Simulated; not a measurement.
# GdN (WC type): how the settings move a single-point run

Aim: see which settings change the result for GdN (WC type), by how much, and at what cost.

Program: an electronic-structure code. Level of theory: reference: DFT r2SCAN, scalar-relativistic, plane waves, PAW. These are calculated values, not measurements.

1 further run of the same task is left out (it didn't finish). Runs told in other sessions of the task aren't counted.

## Step 1: The structure to begin with

The structure is hexagonal, space group P-6m2 (No. 187). The conventional cell has a = 3.387 Å, b = 3.387 Å, c = 3.080 Å, α = 90.00°, β = 90.00°, γ = 120.00°. Gd (site symmetry -6m2) is surrounded by 6 N at 2.49 Å. N (site symmetry -6m2) has 6 Gd at 2.49 Å in its first shell of neighbours.

Structure file:

```cif
data_structure
_symmetry_space_group_name_H-M 'P 1'
_symmetry_Int_Tables_number 1
_cell_length_a 3.3868
_cell_length_b 3.3868
_cell_length_c 3.0801
_cell_angle_alpha 90.000
_cell_angle_beta 90.000
_cell_angle_gamma 120.000
_cell_volume 30.60
loop_
_atom_site_label
_atom_site_type_symbol
_atom_site_fract_x
_atom_site_fract_y
_atom_site_fract_z
_atom_site_occupancy
Gd1 Gd 0.00000 0.00000 0.00000 1
N1 N 0.66667 0.33333 0.50000 1
```

## Step 2: Reference

File input.yaml:

```yaml
crystal:
  lattice:
    - [3.3867809642, 0.0, 0.0]
    - [-1.6933904821, 2.933038352, 0.0]
    - [0.0, 0.0, 3.080108826]
  atoms:
    - { symbol: Gd, position: [0.0, 0.0, 0.0], spin: 7.62 }
    - { symbol: "N", position: [0.6666666667, 0.3333333333, 0.5] }
basis:
  ecutwfc: 500
  ecutrho_ratio: 4
kpoints:
  mp_grid: { grid: [12, 12, 12] }
  band_path:
    path:
      - [[0.0, 0.0, 0.0], [0.5, 0.0, 0.0], [0.33333333, 0.33333333, 0.0], [0.0, 0.0, 0.0], [0.0, 0.0, 0.5], [0.5, 0.0, 0.5], [0.33333333, 0.33333333, 0.5], [0.0, 0.0, 0.5]]
      - [[0.5, 0.0, 0.5], [0.5, 0.0, 0.0]]
      - [[0.33333333, 0.33333333, 0.5], [0.33333333, 0.33333333, 0.0]]
    npoints: 14
hamiltonian:
  xc: r2scan
scf:
  occupations: { method: gaussian, width: 0.05 }
  n_extra_bands: 16
output:
  forces: true
  stress: true
  eigenvalues: true
  populations: true
  hubbard: { sites: [{ species: Gd, l: f }] }
  dos: { projected: true, de: 0.02, nscf_kmesh: { grid: [18, 18, 18] } }
  bader: true
  write_density: true
  write_potential: true
  elf: true
  volumetric_format: npy
magnetization:
  spin_polarized: true
checkpoint:
  read: start.run
  write: ck
  compress: false
  write_wavefunctions: false
  write_every: 100000
```

The run is started by

```bash
dft run input.yaml --threads 2 --pin off --max-ram 2662MiB --backend cpu --events-out ev --progress --plain --runs-dir out
```

The main lines of its log:

```text
[...]
Basis set: ecut = 500 eV, 767 PW (Γ), exchange–correlation on 100×100×96 points (64 copies of the dense FFT grid, shifted against one another)
[...]
Magnetic group: BNS 187.209 (UNI 1439), of the structure as read, at distance tolerance 3.1e-5 Å
k-points: 133 of 1728 (time reversal used)
[...]
SCF iter   1: F=—  HF=-9733.760804 eV  |F-HF|=—  |Δ(HF+E_count)|=         —  Δρ=1.34e-7 (↑1.17e-7 ↓1.34e-7)  dr2=8.34e-12  dr2_τ=6.69e-13  dr2_m=1.79e-12  M=7.000 μB ∫|m|=7.213 μB  β_m=1.20  ethr=3.15e-9  ⟨swp⟩=4.0  Hψ=56055  notcnv=0
preconditioner: auto → none  [metal: Δε(μ)=0.008 eV  Ē_g=21.044 eV  σ=0.050 eV  W_gap=0.09  n_scr=8 (ndim 8)  ℏωp=30.8 eV  f_vac=0.000  D(μ)=0.08/eV (n_scr^D=0)]
SCF iter   2: F=-9733.760804 eV  HF=-9733.760804 eV  |F-HF|=1.64e-11  |Δ(HF+E_count)|=   7.87e-8  Δρ=1.47e-7 (↑1.47e-7 ↓7.36e-8)  dr2=1.53e-11  dr2_τ=4.63e-13  dr2_m=1.14e-12  M=7.000 μB ∫|m|=7.213 μB  ethr=1.00e-12  ⟨swp⟩=8.3  Hψ=33651  notcnv=0
[...]
SCF converged after 2 iterations
Magnetization: 7.0000 μB (15.0000 up, 8.0000 down)
[...]
Free energy (F): -9733.760804 eV
[...]
E sigma→0 (E₀):  -9733.760754 eV
[...]
Fermi energy:    14.988836 eV
[...]
  P = ⅓ Tr σ = -0.0824 GPa (-0.824 kbar)
[...]
```

Wall time 87 s (2 threads of AMD EPYC 7R43 (Zen 3), shared host); peak memory 0.67 GiB.

## Step 3: Changed: xc pbesol

File input.yaml:

```yaml
crystal:
  lattice:
    - [3.386780964171, 0.0, 0.0]
    - [-1.693390482085, 2.933038352025, 0.0]
    - [0.0, 0.0, 3.080108826]
  atoms:
    - { symbol: Gd, position: [-3.700743415525e-17, 0.0, 0.0], spin: 7.0 }
    - { symbol: "N", position: [0.6666666666667, 0.3333333333333, 0.5] }
basis:
  ecutwfc: 500
  ecutrho_ratio: 4
kpoints:
  mp_grid: { grid: [12, 12, 12] }
hamiltonian:
  xc: pbesol
scf:
  occupations: { method: gaussian, width: 0.05 }
output:
  forces: true
  stress: true
magnetization:
  spin_polarized: true
```

The run is started by

```bash
dft run input.yaml --threads 2 --pin off --max-ram 2662MiB --backend cpu --events-out ev --progress --plain --runs-dir out
```

Output, cut to the lines that bear on the results:

```text
Warning: RAYON_NUM_THREADS=2 ignored (pool sized by the plan → 2); use --threads N
[...]
Pseudopotentials: kind: paw
Pseudopotential: Gd, paw, valence charge 18, recommended cutoff 420 eV (normal), Gd.paw
Pseudopotential: N, paw, valence charge 5, recommended cutoff 420 eV (normal), N.paw
Functional definition: PBEsol
[...]
Crystal: 2 atoms, lattice volume = 30.596 Å³
Basis set: ecut = 500 eV, 767 PW (Γ), exchange–correlation on 50×50×48 points (8 copies of the dense FFT grid, shifted against one another)
Bands: 19, of which v1, the nominal top of the filled ones, is band 12 counted from 1 (11 counted from 0)
Symmetry: 12 space group operations
Space group: P-6m2 (ITA 187), of the structure as read, at distance tolerance 3.1e-5 Å
Magnetic group: BNS 187.209 (UNI 1439), of the structure as read, at distance tolerance 3.1e-5 Å
k-points: 133 of 1728 (time reversal used)
[...]
Starting moments: Σ|m| = 7 μB on 1 of 2 sites
[...]
SCF iter   1: F=—  HF=-9608.867448 eV  |F-HF|=—  |Δ(HF+E_count)|=         —  Δρ=3.96e-2 (↑2.77e-2 ↓3.96e-2)  dr2=5.33e-1  dr2_m=1.89e-1  M=7.000 μB ∫|m|=7.003 μB  β_m=0.30  ethr=2.32e-3  ⟨swp⟩=1.0  Hψ=28060  notcnv=0
[...]
SCF iter  10: F=-9609.056170 eV  HF=-9609.056170 eV  |F-HF|=1.27e-8  |Δ(HF+E_count)|=   7.73e-8  Δρ=4.99e-6 (↑1.54e-6 ↓4.99e-6)  dr2=1.27e-8  dr2_m=1.07e-9  M=7.000 μB ∫|m|=7.111 μB  ethr=7.13e-11  ⟨swp⟩=2.6  Hψ=17489  notcnv=0
[...]
SCF converged after 10 iterations
Magnetization: 7.0000 μB (15.0000 up, 8.0000 down)
Absolute magnetization: 7.1114 μB (∫|ρ↑−ρ↓|, with the PAW one-centre terms)
Spin contamination: 0.0260 ħ² per cell (⟨S²⟩ above its minimum at these occupations)
Per-site moments (μB) at R_I (Å): [(6.844789437259905, 1.026718717154123), (-0.05120174585291, 1.026718717154123)]
Free energy (F): -9609.056170 eV
[...]
E sigma→0 (E₀):  -9609.056131 eV
Entropy (-TS):   -0.000078 eV (-0.039 meV/atom)
Fermi energy:    14.732813 eV
[...]
--- Forces (eV/Å), atoms counted from 1 ---
  atom   1  Gd     0.00000000     0.00000000     0.00000000
  atom   2  N      0.00000000     0.00000000     0.00000000
[...]
--- Stress (GPa, compression-positive) ---
       -3.842233      -0.000000      -0.000000
       -0.000000      -3.842233       0.000000
       -0.000000       0.000000      -4.645878
  P = ⅓ Tr σ = -4.1101 GPa (-41.101 kbar)
```

It took 14 s on 2 threads of AMD EPYC 7R43 (Zen 3), shared host; peak memory 0.55 GiB.

After a change of functional the difference of the totals has no physical meaning; the pressure goes from -0.1 to -4.1 GPa and the absolute moment goes from 7.21 to 7.11 μB. At this fixed cell a lower pressure means that this functional prefers a smaller volume than the reference.

## Step 4: Variant: hubbard.sites [{species: Gd, l: f, u_eff: 4.0}], hubbard.double_counting fll

File input.yaml:

```yaml
crystal:
  lattice:
    - [3.386780964171, 0.0, 0.0]
    - [-1.693390482085, 2.933038352025, 0.0]
    - [0.0, 0.0, 3.080108826]
  atoms:
    - { symbol: Gd, position: [-3.700743415525e-17, 0.0, 0.0], spin: 7.0 }
    - { symbol: "N", position: [0.6666666666667, 0.3333333333333, 0.5] }
basis:
  ecutwfc: 500
  ecutrho_ratio: 4
kpoints:
  mp_grid: { grid: [12, 12, 12] }
hamiltonian:
  xc: r2scan
  hubbard: { sites: [{ species: Gd, l: f, u_eff: 4.0 }], double_counting: fll }
scf:
  occupations: { method: gaussian, width: 0.05 }
output:
  forces: true
  stress: true
magnetization:
  spin_polarized: true
```

The run is started by

```bash
dft run input.yaml --threads 2 --pin off --max-ram 2662MiB --backend cpu --events-out ev --progress --plain --runs-dir out
```

Output, cut to the lines that bear on the results:

```text
Warning: RAYON_NUM_THREADS=2 ignored (pool sized by the plan → 2); use --threads N
Gd: projections on atomic orbitals take those of the free atom [Kr 4d10] 4f7 5s2 5p6 5d1 6s2, of charge +0.00 (hamiltonian.pseudopotentials.projection_atoms); the dataset's partial waves leave at most 2.5e-4 of an orbital's norm unspanned inside its sphere
N: projections on atomic orbitals take those of the free atom [He] 2s2 2p3, of charge +0.00 (hamiltonian.pseudopotentials.projection_atoms); the dataset's partial waves leave at most 9.3e-9 of an orbital's norm unspanned inside its sphere
[...]
Pseudopotentials: kind: paw
Pseudopotential: Gd, paw, valence charge 18, recommended cutoff 500 eV (meta_gga), Gd.paw
Pseudopotential: N, paw, valence charge 5, recommended cutoff 500 eV (meta_gga), N.paw
Functional definition: r2SCAN
[...]
Crystal: 2 atoms, lattice volume = 30.596 Å³
[...]
SCF converged after 11 iterations
Magnetization: 7.0000 μB (15.0000 up, 8.0000 down)
Absolute magnetization: 7.2920 μB (∫|ρ↑−ρ↓|, with the PAW one-centre terms)
Spin contamination: 0.0332 ħ² per cell (⟨S²⟩ above its minimum at these occupations)
Per-site moments (μB) at R_I (Å): [(6.9644036141342704, 1.026718717154123), (-0.14266976924149694, 1.026718717154123)]
Free energy (F): -9733.609813 eV
[...]
E sigma→0 (E₀):  -9733.609769 eV
Entropy (-TS):   -0.000089 eV (-0.044 meV/atom)
Fermi energy:    14.984495 eV
[...]
--- Forces (eV/Å), atoms counted from 1 ---
  atom   1  Gd     0.00000000     0.00000000     0.00000000
  atom   2  N      0.00000000     0.00000000     0.00000000
[...]
--- Stress (GPa, compression-positive) ---
        1.114108      -0.000000      -0.000000
       -0.000000       1.114108       0.000000
       -0.000000       0.000000       1.421202
  P = ⅓ Tr σ = 1.2165 GPa (12.165 kbar)
Occupation matrices written to <dir>
```

Run time: 32 s. Hardware: 2 threads of AMD EPYC 7R43 (Zen 3), shared host; peak memory 0.65 GiB.

Changing the Hubbard U and double counting of the Hubbard term moves the energy by +75.5 meV/atom, and the pressure goes from -0.1 to 1.2 GPa, the mesh shows a spacing of 0.05 eV at the Fermi level, which on a coarse mesh need not be a gap and the absolute moment goes from 7.21 to 7.29 μB. The U term adds an energy of its own, so the shift says nothing about which run is better.

## Step 5: Variant: mp_grid.grid [4, 4, 4]

File input.yaml:

```yaml
crystal:
  lattice:
    - [3.386780964171, 0.0, 0.0]
    - [-1.693390482085, 2.933038352025, 0.0]
    - [0.0, 0.0, 3.080108826]
  atoms:
    - { symbol: Gd, position: [-3.700743415525e-17, 0.0, 0.0], spin: 7.0 }
    - { symbol: "N", position: [0.6666666666667, 0.3333333333333, 0.5] }
basis:
  ecutwfc: 500
  ecutrho_ratio: 4
kpoints:
  mp_grid: { grid: [4, 4, 4] }
hamiltonian:
  xc: r2scan
scf:
  occupations: { method: gaussian, width: 0.05 }
output:
  forces: true
  stress: true
magnetization:
  spin_polarized: true
```

The run is started by

```bash
dft run input.yaml --threads 2 --pin off --max-ram 2662MiB --backend cpu --events-out ev --progress --plain --runs-dir out
```

Output, cut to the lines that bear on the results:

```text
Warning: RAYON_NUM_THREADS=2 ignored (pool sized by the plan → 2); use --threads N
[...]
Pseudopotentials: kind: paw
Pseudopotential: Gd, paw, valence charge 18, recommended cutoff 500 eV (meta_gga), Gd.paw
Pseudopotential: N, paw, valence charge 5, recommended cutoff 500 eV (meta_gga), N.paw
Functional definition: r2SCAN
[...]
Crystal: 2 atoms, lattice volume = 30.596 Å³
Basis set: ecut = 500 eV, 767 PW (Γ), exchange–correlation on 100×100×96 points (64 copies of the dense FFT grid, shifted against one another)
Bands: 19, of which v1, the nominal top of the filled ones, is band 12 counted from 1 (11 counted from 0)
Symmetry: 12 space group operations
Space group: P-6m2 (ITA 187), of the structure as read, at distance tolerance 3.1e-5 Å
Magnetic group: BNS 187.209 (UNI 1439), of the structure as read, at distance tolerance 3.1e-5 Å
k-points: 12 of 64 (time reversal used)
[...]
this state was not tested for a lower state beside it, because the mixer in use, unlike msr1, does not test its closes by its own steps (another_mixer; see scf.mixing.algorithm and scf.lower_state_search)
SCF converged after 13 iterations
Magnetization: 7.0000 μB (15.0000 up, 8.0000 down)
Absolute magnetization: 7.2023 μB (∫|ρ↑−ρ↓|, with the PAW one-centre terms)
Spin contamination: 0.0317 ħ² per cell (⟨S²⟩ above its minimum at these occupations)
Per-site moments (μB) at R_I (Å): [(6.921307137542058, 1.026718717154123), (-0.0974816066582756, 1.026718717154123)]
Free energy (F): -9733.738425 eV
[...]
E sigma→0 (E₀):  -9733.738425 eV
Fermi energy:    14.920705 eV
[...]
--- Forces (eV/Å), atoms counted from 1 ---
  atom   1  Gd     0.00000000     0.00000000     0.00000000
  atom   2  N      0.00000000     0.00000000     0.00000000
[...]
--- Stress (GPa, compression-positive) ---
       -0.149612      -0.000000      -0.000000
       -0.000000      -0.149612       0.000000
       -0.000000       0.000000       0.260656
  P = ⅓ Tr σ = -0.0129 GPa (-0.129 kbar)
```

It took 5.9 s on 2 threads of AMD EPYC 7R43 (Zen 3), shared host; peak memory 0.42 GiB.

Changing the k-point mesh moves the energy by +11.2 meV/atom, and a gap of 0.35 eV opens on the mesh. The energy is not variational in the mesh, so the sign tells nothing. A gap read on a mesh depends on which points the mesh holds, and a coarse mesh shifts the density too. The variant is not converged in its settings.

## Step 6: Comparison

```
                                                                            run     ending                                                    energy change  pressure (GPa)  gap (eV)  abs. moment (μB)  force (eV/Å)  cycles   time
                                                                      reference  converged                                                                0            -0.1      0.00              7.21          0.00       -   87 s
                                                                   1: xc pbesol  converged                                                   not comparable            -4.1      0.01              7.11          0.00      10   14 s
2: hubbard.sites [{species: Gd, l: f, u_eff: 4.0}], hubbard.double_counting fll  converged  +75.5 meV/atom (Hubbard term changed: no physical gain or loss)             1.2      0.05              7.29          0.00      11   32 s
                                                      3: mp_grid.grid [4, 4, 4]  converged                                                   +11.2 meV/atom             0.0      0.35              7.20          0.00      13  5.9 s
```

Times don't compare one to one where runs were asked for different outputs or read a saved state (see the inputs); cycles may leave out searches for a lower state.

Residual by cycle in the longest SCF loop of each run; runs are numbered as in the table. The quantity is the density residual dr2, in eV.

```
cycle  reference    run 1    run 2    run 3
    1    8.3e-12    0.533     1.35     1.12
    2    1.5e-11    0.186    0.255     0.24
    3          -    0.625    0.129    0.123
    4          -  0.00334    0.017   0.0167
    5          -  0.00203  0.00116  0.00208
    6          -   6.8e-5   5.8e-4   5.2e-4
    8          -   2.0e-6   5.9e-6   2.6e-5
    9          -   1.6e-8   3.9e-7   1.4e-5
   10          -   1.3e-8   6.6e-8   8.9e-7
   11          -        -   1.7e-8   1.0e-7
   12          -        -        -   1.9e-8
   13          -        -        -   3.6e-8
```

**Reading.** «mp_grid.grid [4, 4, 4]» moves the energy by +11.2 meV/atom. A changed U is a change of model: its shifts are not errors of convergence. Of the variants the dearest is «hubbard.sites [{species: Gd, l: f, u_eff: 4.0}], hubbard.double_counting fll» (32 s), the cheapest «mp_grid.grid [4, 4, 4]» (5.9 s), on a shared host.

Spin-orbit coupling is left out, though the cell holds Gd; it can move the gap.
